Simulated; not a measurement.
# AlIn3Sb2: from a guess to a relaxed structure, part 2 of 3

The task: take a trial cell of AlIn3Sb2 to zero force and stress.

DFT PBE, scalar-relativistic, plane waves, PAW. The steps go on from the part before.

### 4 Final relaxation

The end of the coarse run is made exact in the group found at a tolerance of 0.06 Å and reduced to its primitive cell.

File input.yaml:

```yaml
crystal:
  lattice:
    - [6.7832113932, 0.0, 0.0]
    - [-3.3916056966, 5.8744333857, 0.0]
    - [0.0, 0.0, 4.7226306129]
  atoms:
    - { symbol: Al, position: [0.0, 0.0, 0.5] }
    - { symbol: In, position: [0.5, 0.5, 0.0] }
    - { symbol: In, position: [0.5, 0.0, 0.0] }
    - { symbol: In, position: [0.0, 0.5, 0.0] }
    - { symbol: Sb, position: [0.6666666667, 0.3333333333, 0.5] }
    - { symbol: Sb, position: [0.3333333333, 0.6666666667, 0.5] }
basis:
  ecutwfc: 420
kpoints:
  mp_grid: { grid: [6, 6, 8] }
hamiltonian:
  xc: pbe
scf:
  occupations: { method: gaussian, width: 0.1 }
output:
  forces: true
  stress: true
  eigenvalues: true
  write_density: true
  write_potential: true
  elf: true
  volumetric_format: npy
relax:
  adjacent_minimum: "off"
  f_tol: 0.01
  max_steps: 80
  cell: { stress_tol: 0.05 }
```

The run is started by

```bash
> dft run input.yaml --threads 1 --pin off --max-ram 2560MiB --backend cpu --events-out ev --progress --plain --runs-dir out
```

What it wrote:

```text
Warning: RAYON_NUM_THREADS=1 ignored (pool sized by the plan → 1); use --threads N
[... 10 set-up lines as earlier in the session ...]
Crystal: 6 atoms, lattice volume = 188.185 Å³
Basis set: ecut = 420 eV, 3651 PW (Γ), exchange–correlation on 96×96×64 points (8 copies of the dense FFT grid, shifted against one another)
Bands: 44, of which v1, the nominal top of the filled ones, is band 36 counted from 1 (35 counted from 0)
Symmetry: 24 space group operations
Space group: P6/mmm (ITA 191), of the structure as read, at distance tolerance 5.7e-5 Å
k-points: 35 of 288
[... 10 set-up lines as earlier in the session ...]
SCF iter   1: F=—  HF=-30297.671341 eV  |F-HF|=—  |Δ(HF+E_count)|=         —  Δρ=1.85e-3  dr2=1.13e-2  ethr=1.77e-3  ⟨swp⟩=7.5  Hψ=6355  notcnv=0
preconditioner: auto → Kerker (q_TF=auto, 2.325 Å⁻¹)  [metal: Δε(μ)=0.013 eV  Ē_g=12.369 eV  σ=0.100 eV  W_gap=0.07  n_scr=44 (ndim 8)  ℏωp=19.5 eV  f_vac=0.000  D(μ)=3.84/eV (n_scr^D=26)]
SCF iter   2: F=—  HF=-30297.665783 eV  |F-HF|=—  |Δ(HF+E_count)|=   5.56e-3  Δρ=1.04e-3  dr2=5.24e-3  ethr=1.58e-5  ⟨swp⟩=2.0  Hψ=2668  notcnv=0
SCF iter   3: F=—  HF=-30297.665338 eV  |F-HF|=—  |Δ(HF+E_count)|=   4.46e-4  Δρ=6.22e-4  dr2=1.15e-3  ethr=7.27e-6  ⟨swp⟩=3.0  Hψ=2473  notcnv=0
SCF iter   4: F=—  HF=-30297.665085 eV  |F-HF|=—  |Δ(HF+E_count)|=   2.53e-4  Δρ=2.53e-4  dr2=1.98e-4  ethr=1.60e-6  ⟨swp⟩=2.1  Hψ=1791  notcnv=0
SCF iter   5: F=—  HF=-30297.665053 eV  |F-HF|=—  |Δ(HF+E_count)|=   3.16e-5  Δρ=9.16e-5  dr2=2.95e-5  ethr=2.75e-7  ⟨swp⟩=2.0  Hψ=2388  notcnv=0
SCF iter   6: F=—  HF=-30297.665055 eV  |F-HF|=—  |Δ(HF+E_count)|=   2.32e-6  Δρ=3.59e-5  dr2=4.67e-6  ethr=4.09e-8  ⟨swp⟩=2.2  Hψ=1957  notcnv=0
SCF iter   7: F=—  HF=-30297.665055 eV  |F-HF|=—  |Δ(HF+E_count)|=   5.55e-7  Δρ=1.13e-5  dr2=4.63e-7  ethr=6.48e-9  ⟨swp⟩=2.0  Hψ=2375  notcnv=0
SCF iter   8: F=-30297.665055 eV  HF=-30297.665055 eV  |F-HF|=4.87e-9  |Δ(HF+E_count)|=   5.95e-8  Δρ=4.43e-6  dr2=3.20e-8  ethr=1.39e-10  ⟨swp⟩=14.0  Hψ=10877  notcnv=0
SCF 1 converged in 8 iterations: F = -30297.665055 eV  dr2 = 3.20e-8
relax step   1: F+E_penalty+E_count = -30297.66505477 eV  Δ(F+E_penalty+E_count) = +0.000e0 eV  max|allowed force component| = 5.551e-17 eV/Å  Δτ_max = 0.0000 Å  P = +0.436 GPa  Ω = 188.185 Å³  (8 SCF iters, dr2 threshold 1.00e-7 eV, accepted)
Crystal: 6 atoms, lattice volume = 190.171 Å³
Basis set: ecut = 420 eV, 3675 PW (Γ), exchange–correlation on 96×96×64 points (8 copies of the dense FFT grid, shifted against one another)
[... 2 set-up lines as earlier in the session ...]
iter 1 solved again at ethr=2.56e-6 eV; its pass at ethr=3.10e-3 eV (dr2=1.84e-3 eV) is discarded
SCF iter   1: F=—  HF=-30297.674354 eV  |F-HF|=—  |Δ(HF+E_count)|=         —  Δρ=6.17e-4  dr2=1.76e-3  ethr=2.56e-6  ⟨swp⟩=2.7  Hψ=8536  notcnv=0
preconditioner: auto → Kerker (q_TF=auto, 2.321 Å⁻¹)  [metal: Δε(μ)=0.024 eV  Ē_g=12.306 eV  σ=0.100 eV  W_gap=0.14  n_scr=44 (ndim 8)  ℏωp=19.4 eV  f_vac=0.000  D(μ)=3.69/eV (n_scr^D=26)]
SCF iter   2: F=—  HF=-30297.674120 eV  |F-HF|=—  |Δ(HF+E_count)|=   2.34e-4  Δρ=3.90e-4  dr2=6.80e-4  ethr=2.44e-6  ⟨swp⟩=1.0  Hψ=1541  notcnv=0
SCF iter   3: F=—  HF=-30297.673982 eV  |F-HF|=—  |Δ(HF+E_count)|=   1.39e-4  Δρ=8.55e-5  dr2=3.54e-5  ethr=9.45e-7  ⟨swp⟩=2.0  Hψ=1878  notcnv=0
SCF iter   4: F=—  HF=-30297.673984 eV  |F-HF|=—  |Δ(HF+E_count)|=   2.79e-6  Δρ=3.72e-5  dr2=8.87e-6  ethr=4.91e-8  ⟨swp⟩=2.3  Hψ=2245  notcnv=0
SCF iter   5: F=—  HF=-30297.673984 eV  |F-HF|=—  |Δ(HF+E_count)|=   4.95e-7  Δρ=1.23e-5  dr2=7.94e-7  ethr=1.23e-8  ⟨swp⟩=2.1  Hψ=1835  notcnv=0
SCF iter   6: F=-30297.673984 eV  HF=-30297.673984 eV  |F-HF|=1.79e-8  |Δ(HF+E_count)|=   9.87e-8  Δρ=4.07e-6  dr2=9.38e-8  ethr=8.33e-10  ⟨swp⟩=10.9  Hψ=10724  notcnv=0
the search or the solves at the SCF's close seem to have found levels that the self-consistency loop had missed (the run counts 1). By its estimate they hold under 1e-12 electrons; where the run keeps them, the occupations were computed again with them
SCF 2 converged in 6 iterations: F = -30297.673984 eV  dr2 = 9.38e-8
relax step   2: F+E_penalty+E_count = -30297.67398388 eV  Δ(F+E_penalty+E_count) = -8.929e-3 eV  max|allowed force component| = 1.187e-16 eV/Å  Δτ_max = 0.0000 Å  P = -0.146 GPa  Ω = 190.171 Å³  energy of the carried Pulay correction = -3.917e-4 eV  (6 SCF iters, dr2 threshold 6.00e-7 eV, accepted)
Crystal: 6 atoms, lattice volume = 189.529 Å³
Basis set: ecut = 420 eV, 3689 PW (Γ), exchange–correlation on 96×96×64 points (8 copies of the dense FFT grid, shifted against one another)
iter 1 solved again at ethr=1.14e-6 eV; its pass at ethr=3.10e-3 eV (dr2=8.18e-4 eV) is discarded
SCF iter   1: F=—  HF=-30297.677290 eV  |F-HF|=—  |Δ(HF+E_count)|=         —  Δρ=3.84e-4  dr2=8.07e-4  ethr=1.14e-6  ⟨swp⟩=2.0  Hψ=8076  notcnv=0
preconditioner: auto → Kerker (q_TF=auto, 2.322 Å⁻¹)  [metal: Δε(μ)=0.018 eV  Ē_g=12.307 eV  σ=0.100 eV  W_gap=0.10  n_scr=44 (ndim 8)  ℏωp=19.5 eV  f_vac=0.000  D(μ)=3.60/eV (n_scr^D=20)]
SCF iter   2: F=—  HF=-30297.677174 eV  |F-HF|=—  |Δ(HF+E_count)|=   1.16e-4  Δρ=2.36e-4  dr2=2.95e-4  ethr=1.12e-6  ⟨swp⟩=1.0  Hψ=1541  notcnv=0
SCF iter   3: F=—  HF=-30297.677115 eV  |F-HF|=—  |Δ(HF+E_count)|=   5.92e-5  Δρ=4.70e-5  dr2=1.07e-5  ethr=4.10e-7  ⟨swp⟩=2.0  Hψ=1859  notcnv=0
SCF iter   4: F=—  HF=-30297.677116 eV  |F-HF|=—  |Δ(HF+E_count)|=   1.75e-6  Δρ=1.96e-5  dr2=2.22e-6  ethr=1.49e-8  ⟨swp⟩=2.0  Hψ=1989  notcnv=0
SCF iter   5: F=—  HF=-30297.677116 eV  |F-HF|=—  |Δ(HF+E_count)|=   1.12e-7  Δρ=6.50e-6  dr2=2.08e-7  ethr=3.08e-9  ⟨swp⟩=2.0  Hψ=1824  notcnv=0
SCF iter   6: F=-30297.677116 eV  HF=-30297.677116 eV  |F-HF|=1.37e-8  |Δ(HF+E_count)|=   4.11e-8  Δρ=2.29e-6  dr2=3.97e-8  ethr=2.47e-10  ⟨swp⟩=10.0  Hψ=9872  notcnv=0
SCF 3 converged in 6 iterations: F = -30297.677116 eV  dr2 = 3.97e-8
relax step   3: F+E_penalty+E_count = -30297.67711645 eV  Δ(F+E_penalty+E_count) = -3.133e-3 eV  max|allowed force component| = 4.240e-17 eV/Å  Δτ_max = 0.0000 Å  P = -0.161 GPa  Ω = 189.529 Å³  energy of the carried Pulay correction = -2.711e-4 eV  (6 SCF iters, dr2 threshold 1.78e-7 eV, accepted)
[... from here on, the SCF cycles and remarks between the steps are left out ...]
relax step   4: F+E_penalty+E_count = -30297.68959477 eV  Δ(F+E_penalty+E_count) = -1.248e-2 eV  max|allowed force component| = 1.850e-16 eV/Å  Δτ_max = 0.0000 Å  P = +0.110 GPa  Ω = 186.657 Å³  energy of the carried Pulay correction = +2.791e-4 eV  (7 SCF iters, dr2 threshold 1.46e-7 eV, accepted)
relax step   5: F+E_penalty+E_count = -30297.77721980 eV  Δ(F+E_penalty+E_count) = -8.763e-2 eV  max|allowed force component| = 7.401e-17 eV/Å  Δτ_max = 0.0000 Å  P = +0.409 GPa  Ω = 180.973 Å³  energy of the carried Pulay correction = +1.386e-3 eV  (6 SCF iters, dr2 threshold 6.00e-7 eV, accepted)
relax step   6: F+E_penalty+E_count = -30297.87350736 eV  Δ(F+E_penalty+E_count) = -9.629e-2 eV  max|allowed force component| = 3.392e-17 eV/Å  Δτ_max = 0.0000 Å  P = +0.607 GPa  Ω = 176.699 Å³  energy of the carried Pulay correction = +2.234e-3 eV  (6 SCF iters, dr2 threshold 6.00e-7 eV, accepted)
relax step   7: F+E_penalty+E_count = -30297.87588991 eV  Δ(F+E_penalty+E_count) = -2.383e-3 eV  max|allowed force component| = 9.252e-17 eV/Å  Δτ_max = 0.0000 Å  P = +0.117 GPa  Ω = 178.200 Å³  energy of the carried Pulay correction = +1.913e-3 eV  (5 SCF iters, dr2 threshold 6.00e-7 eV, accepted)
relax step   8: F+E_penalty+E_count = -30297.87905914 eV  Δ(F+E_penalty+E_count) = -3.169e-3 eV  max|allowed force component| = 1.110e-16 eV/Å  Δτ_max = 0.0000 Å  P = -0.203 GPa  Ω = 180.301 Å³  energy of the carried Pulay correction = +1.489e-3 eV  (6 SCF iters, dr2 threshold 3.08e-7 eV, accepted)
relax step   9: F+E_penalty+E_count = -30297.88002027 eV  Δ(F+E_penalty+E_count) = -9.611e-4 eV  max|allowed force component| = 3.007e-17 eV/Å  Δτ_max = 0.0000 Å  P = -0.003 GPa  Ω = 179.209 Å³  energy of the carried Pulay correction = +1.711e-3 eV  (5 SCF iters, dr2 threshold 1.27e-7 eV, accepted)
relax step  10: F+E_penalty+E_count = -30297.88358481 eV  Δ(F+E_penalty+E_count) = -3.565e-3 eV  max|allowed force component| = 3.701e-17 eV/Å  Δτ_max = 0.0000 Å  P = +0.053 GPa  Ω = 179.209 Å³  stress off target by 1.66e-1 GPa  SCF on the basis re-selected at this cell (its energy is not comparable with the rows above)  (7 SCF iters)
relax step  11: F+E_penalty+E_count = -30297.88374316 eV  Δ(F+E_penalty+E_count) = -1.583e-4 eV  max|allowed force component| = 1.156e-17 eV/Å  Δτ_max = 0.0000 Å  P = -0.007 GPa  Ω = 179.421 Å³  energy of the carried Pulay correction = -4.221e-5 eV  (4 SCF iters, dr2 threshold 6.91e-8 eV, accepted)
iter 1 solved again at ethr=4.49e-7 eV; its pass at ethr=3.10e-3 eV (dr2=3.24e-4 eV) is discarded
SCF iter   1: F=—  HF=-30297.883769 eV  |F-HF|=—  |Δ(HF+E_count)|=         —  Δρ=4.95e-6  dr2=2.23e-8  ethr=4.49e-7  ⟨swp⟩=3.0  Hψ=10268  notcnv=0
eigensolver tolerance schedule: the retry pair's looser diagonalisation over-reported the residual by 14516.75 of it (diagonalisation noise at an unbounded share of the residual, at the tolerance the schedule requests for it); recorded, not acted on — ethr = c·dr2/N_el stays at c = 1.0e-1
preconditioner: auto → Kerker (q_TF=auto, 2.343 Å⁻¹)  [metal: Δε(μ)=0.023 eV  Ē_g=12.351 eV  σ=0.100 eV  W_gap=0.13  n_scr=46 (ndim 8)  ℏωp=20.0 eV  f_vac=0.007  D(μ)=3.29/eV (n_scr^D=20)]
SCF iter   2: F=—  HF=-30297.883792 eV  |F-HF|=—  |Δ(HF+E_count)|=   2.28e-5  Δρ=2.13e-6  dr2=6.15e-9  ethr=3.10e-11  ⟨swp⟩=3.1  Hψ=4010  notcnv=0
SCF iter   3: F=—  HF=-30297.883792 eV  |F-HF|=—  |Δ(HF+E_count)|=   1.38e-8  Δρ=1.09e-6  dr2=3.04e-9  ethr=8.55e-12  ⟨swp⟩=1.0  Hψ=1540  notcnv=0
SCF iter   4: F=—  HF=-30297.883792 eV  |F-HF|=—  |Δ(HF+E_count)|=   2.85e-9  Δρ=3.36e-7  dr2=3.94e-10  ethr=4.22e-12  ⟨swp⟩=2.0  Hψ=1816  notcnv=0
SCF iter   5: F=-30297.883792 eV  HF=-30297.883792 eV  |F-HF|=1.46e-11  |Δ(HF+E_count)|=  3.24e-10  Δρ=8.74e-8  dr2=2.94e-11  ethr=1.00e-12  ⟨swp⟩=5.5  Hψ=7494  notcnv=0
SCF 12 converged in 5 iterations: F = -30297.883792 eV  dr2 = 2.94e-11
relax step  12: F+E_penalty+E_count = -30297.88379171 eV  Δ(F+E_penalty+E_count) = -4.856e-5 eV  max|allowed force component| = 7.710e-18 eV/Å  Δτ_max = 0.0000 Å  P = -0.007 GPa  Ω = 179.421 Å³  stress off target by 2.42e-2 GPa  SCF on the basis re-selected at this cell (its energy is not comparable with the rows above)  (5 SCF iters)
basis re-selected at this cell: Δ(F+E_penalty+E_count) = -4.856e-5 eV, ΔP = -0.000 GPa vs the last step (what re-selecting the basis moved, of the pressure what is left beyond the Pulay correction that the steps carried, after the strain that the cell walked since its last selection, with what the two solves' SCF thresholds leave and, on support functions, any second-order correction that the steps lacked; it is no measure of the basis error at this ecutwfc). This SCF's stress stands 2.42e-2 GPa from its target on what of the cell is left free (relax.cell.stress_tol is 5.00e-2 GPa) and its largest allowed force component is 7.71e-18 eV/Å (relax.f_tol is 1.00e-2 eV/Å): within both
SCF converged after 5 iterations
Free energy (F): -30297.883792 eV
Harris-Foulkes:  -30297.883792 eV  (|F-HF|=1.46e-11)
Internal energy: -30297.867366 eV  (E = F + TS)
E sigma→0 (E₀):  -30297.875579 eV
Entropy (-TS):   -0.016426 eV (-2.738 meV/atom)
Fermi energy:    8.005398 eV
--- Per-component energies (eV) ---
  E_band       = -531.129860
  E_kinetic    = 1152.715009
  E_local      = -7901.858629  (includes V_loc(G=0)·N_el)
  E_nonlocal   = 1833.068831
  E_hartree    = 3393.862197
  E_xc         = -960.516801
  E_vxc        = -515.822498  (∫ρ·V_xc dr)
  E_paw        = -22072.879022  (= ΣΔE_a)
  E_vpaw       = -1886.957168  (= ΣTr[D̂ρ^β])
  E_aug_tail   = 0.000072  (compensation charges beyond the density's cutoff)
  E_ewald      = -5742.259023
  E_smearing   = -0.016426  (= −TS)
  E_closure    = -0.000000  (closes the sum)
  Σ components = -30297.883792   (vs F -30297.883792, Δ=0.00e0)
--- Forces (eV/Å), atoms counted from 1 ---
  atom   1  Al     0.00000000     0.00000000     0.00000000
  atom   2  In     0.00000000     0.00000000    -0.00000000
  atom   3  In    -0.00000000     0.00000000     0.00000000
  atom   4  In    -0.00000000    -0.00000000    -0.00000000
  atom   5  Sb     0.00000000     0.00000000    -0.00000000
  atom   6  Sb    -0.00000000     0.00000000     0.00000000
  max |Σ_I F_I| component: 9.25e-18 eV/Å
--- Stress (GPa, compression-positive) ---
        0.001449      -0.000000       0.000000
       -0.000000       0.001449      -0.000000
        0.000000      -0.000000      -0.024232
  P = ⅓ Tr σ = -0.0071 GPa (-0.071 kbar)
--- Band table (eV; the first three rows and the last of 35) ---
  k-point 0: bands = ["-21.0202", "-21.0073", "-21.0073", "-21.0056", "-21.0000", "-21.0000", "-20.9769", "-20.9769", "-20.9635", "-20.9635", "-6.8964", "-6.7785", "-6.7785", "-6.7177", "-6.5888", "-6.5315", "-6.5315", "-6.4071", "-6.4071", "-6.3724", "-6.3660", "-6.3660", "-6.2874", "-6.2874", "-6.1379", "-2.7476", "-0.2899", "2.5844", "3.7867", "3.7867", "3.9738", "4.7090", "5.7184", "5.7184", "6.6414", "7.5047", "8.4111", "8.4111", "9.7734", "9.7734", "10.0593", "10.0593", "10.2037", "12.3213"]
  k-point 1: bands = ["-21.0202", "-21.0073", "-21.0073", "-21.0056", "-21.0000", "-21.0000", "-20.9769", "-20.9769", "-20.9635", "-20.9635", "-6.8966", "-6.7785", "-6.7785", "-6.7213", "-6.5847", "-6.5323", "-6.5323", "-6.4061", "-6.4061", "-6.3725", "-6.3662", "-6.3662", "-6.2867", "-6.2867", "-6.1379", "-2.6894", "-0.2287", "1.8642", "3.8656", "3.8656", "4.6384", "4.9745", "5.8033", "5.8033", "5.8137", "7.7338", "7.7338", "8.4752", "9.4017", "9.4017", "9.9249", "10.8842", "10.8842", "12.3635"]
  k-point 2: bands = ["-21.0200", "-21.0075", "-21.0075", "-21.0057", "-21.0000", "-21.0000", "-20.9769", "-20.9769", "-20.9635", "-20.9635", "-6.8968", "-6.7784", "-6.7784", "-6.7298", "-6.5748", "-6.5343", "-6.5343", "-6.4037", "-6.4037", "-6.3727", "-6.3667", "-6.3667", "-6.2850", "-6.2850", "-6.1379", "-2.5262", "-0.0678", "0.9130", "4.1025", "4.1025", "4.7473", "4.8681", "6.0532", "6.0532", "6.4449", "6.7401", "6.7401", "8.6516", "8.6516", "9.4283", "9.8361", "12.2975", "12.2975", "12.4848"]
  k-point 34: bands = ["-21.0142", "-21.0142", "-21.0083", "-21.0038", "-21.0038", "-20.9992", "-20.9844", "-20.9687", "-20.9687", "-20.9558", "-6.6951", "-6.6493", "-6.6493", "-6.5958", "-6.5958", "-6.5067", "-6.5067", "-6.4914", "-6.4253", "-6.4228", "-6.4228", "-6.4165", "-6.3840", "-6.3840", "-6.3361", "-1.1943", "-1.1943", "1.1449", "1.1449", "2.9568", "3.9077", "6.3965", "6.3965", "6.5201", "8.0595", "8.0595", "8.5117", "9.7988", "10.7255", "10.7255", "11.3082", "11.3082", "11.9483", "11.9483"]
--- Relaxed structure (10 steps of the walk, 10 accepted, 2 SCFs on fresh bases) ---
  F+E_penalty+E_count = -30297.88379171 eV   max|allowed force component| = 7.710e-18 eV/Å   (the final SCF, on the basis selected at the relaxed cell)
  cell:  # Å, volume = 179.4207 Å³
    - [6.19338954720523, 4.5594318496896256e-33, 1.5198106165632083e-33]
    - [-3.096694773602615, 5.363632683412731, 6.165169332837547e-18]
    - [1.0581277403234697e-33, 4.956361833248443e-18, 5.4011360254538525]
  atoms:
    - { symbol: Al, position: [1.925929944387236e-34, 9.62964972193618e-35, 0.5] }
    - { symbol: In, position: [0.5, 0.5000000000000001, 0.0] }
    - { symbol: In, position: [0.5, 1.1642640903983711e-34, 1.106251952603997e-39] }
    - { symbol: In, position: [5.551115123125783e-17, 0.5000000000000001, 0.0] }
    - { symbol: Sb, position: [0.6666666666666669, 0.3333333333333334, 0.5] }
    - { symbol: Sb, position: [0.33333333333333337, 0.6666666666666669, 0.5] }
```

It took 4.5 min on 1 thread of AMD EPYC 7R43 (Zen 3), shared host; peak memory 0.64 GiB.

Relaxation path:

| step | energy from step 1 (eV/cell) | largest force component (eV/Å) | pressure (GPa) | volume (Å³) |
| --- | --- | --- | --- | --- |
| 1 | 0.0000 | 0.0000 | 0.44 | 188.19 |
| 2 | -0.0089 | 0.0000 | -0.15 | 190.17 |
| 3 | -0.0121 | 0.0000 | -0.16 | 189.53 |
| 4 | -0.0245 | 0.0000 | 0.11 | 186.66 |
| 5 | -0.1122 | 0.0000 | 0.41 | 180.97 |
| 6 | -0.2085 | 0.0000 | 0.61 | 176.70 |
| 7 | -0.2108 | 0.0000 | 0.12 | 178.20 |
| 8 | -0.2140 | 0.0000 | -0.20 | 180.30 |
| 9 | -0.2150 | 0.0000 | 0.00 | 179.21 |
| 10 | -0.2185 | 0.0000 | 0.05 | 179.21 |
| 11 | -0.2187 | 0.0000 | -0.01 | 179.42 |
| 12 | -0.2187 | 0.0000 | -0.01 | 179.42 |

Step 1 is the start. Steps 10, 12 each repeat the geometry before them on a plane-wave basis chosen anew, so the energy can jump there without any move.

|  | before | after | change |
| --- | --- | --- | --- |
| a (Å) | 6.783 | 6.193 | -8.7 % |
| b (Å) | 6.783 | 6.193 | -8.7 % |
| c (Å) | 4.723 | 5.401 | +14.4 % |
| volume (Å³/atom) | 31.36 | 29.90 | -4.7 % |
| shortest distance (Å) | 3.068 | 3.097 | +0.9 % |
| space group (0.01 Å) | P6/mmm | P6/mmm | same |

Forces and stress were held to the start's 24 operations: a distortion of lower symmetry was not tested.

Density in a lattice plane of the grid's cell (edges 6.19 and 6.19 Å, at 0.500 of the third edge), which holds Al and Sb.

Ten even steps from ' ' (0.07 e/Å³) to '@' (20.03 e/Å³):
```
                                                
                                                
                                                
                                                
              ..::--::                          
            ..==%%##--                          
            --%%@@**..                          
          ..--++==..                            
            ....                                
                                                
                                  ....          
                              ..==++--..        
                            ..**@@%%--          
                            --##%%==..          
                            ::--::..            
                                                
                                                
                                                
                                                
                                                
```
Columns run along the first of these edges and rows up along the second, over one cell in 24 and 20 even steps from the bottom left corner. Atoms in the plane (fractional): Al at (0.00, 0.00), Sb at (0.67, 0.33), Sb at (0.33, 0.67).

ELF in the same plane.

Ten even steps from '0' (0.00) to '9' (0.92):
```
647974222334433223589746
589753344555554333689854
987434554444455433689988
754345543223445433578998
333454320002345422356665
223543200002455322233332
224542000013453222333322
234432000134442234555432
235443212345433455545543
335444344443334444344453
234554555433454321234453
223455543224443100023443
222333322235431000024542
223333222355420000234532
356665322454320002345433
789987533454432234554345
988998633455444445543478
545898633345555544335798
664798532233443322247974
974897322222322222379847
```
Columns run along the first of these edges and rows up along the second, over one cell in 24 and 20 even steps from the bottom left corner. Atoms in the plane (fractional): Al at (0.00, 0.00), Sb at (0.67, 0.33), Sb at (0.33, 0.67).

Both are smooth fields of the valence electrons: close to the nuclei they are not physical.

Maxima of ELF outside the ion cores: 0.87 in the shell around Al, 1.0 Å from Al; 0.52 beside Sb, off the lines to its neighbours, 1.3 Å from Sb.

### 5 A further run, with the input changed

File input.yaml:

```yaml
crystal:
  lattice:
    - [6.1933895472, 0.0, 0.0]
    - [-3.0966947736, 5.3636326834, 0.0]
    - [0.0, 0.0, 5.4011360255]
  atoms:
    - { symbol: Al, position: [0.0, 0.0, 0.5] }
    - { symbol: In, position: [0.5, 0.5, 0.0] }
    - { symbol: In, position: [0.5, 0.0, 0.0] }
    - { symbol: In, position: [0.0, 0.5, 0.0] }
    - { symbol: Sb, position: [0.6666666667, 0.3333333333, 0.5] }
    - { symbol: Sb, position: [0.3333333333, 0.6666666667, 0.5] }
basis:
  ecutwfc: 420
kpoints:
  mp_grid: { grid: [6, 6, 8] }
hamiltonian:
  xc: pbe
scf:
  occupations: { method: methfessel_paxton, width: 2.0 }
  max_iter: 75
output:
  forces: true
  eigenvalues: true
  stress: true
```

The run is started by

```bash
> dft run input.yaml --threads 1 --pin off --max-ram 2560MiB --backend cpu --events-out ev --progress --plain --runs-dir out
```

What it wrote, cut to the lines that bear on the results:

```text
Warning: RAYON_NUM_THREADS=1 ignored (pool sized by the plan → 1); use --threads N
band count auto-derived: 63 (N_el = 72.0; filled up to band 36; 44 by the electrons, moments and atoms)
[...]
[... 3 set-up lines as earlier in the session ...]
[...]
  atom   3  In     0.00000000     0.00000000     0.00000000
  atom   4  In    -0.00000000     0.00000000     0.00000000
  atom   5  Sb     0.00000000    -0.00000000     0.00000000
  atom   6  Sb     0.00000000     0.00000000    -0.00000000
[...]
--- Stress (GPa, compression-positive) ---
       -0.339311       0.000000       0.000000
        0.000000      -0.339311      -0.000000
        0.000000      -0.000000       1.201656
  P = ⅓ Tr σ = 0.1743 GPa (1.743 kbar)
--- Band table (eV; the first three rows and the last of 35) ---
[...]
```

It took 22 s on 1 thread of AMD EPYC 7R43 (Zen 3), shared host; peak memory 0.66 GiB.

[end of part 2 of 3]
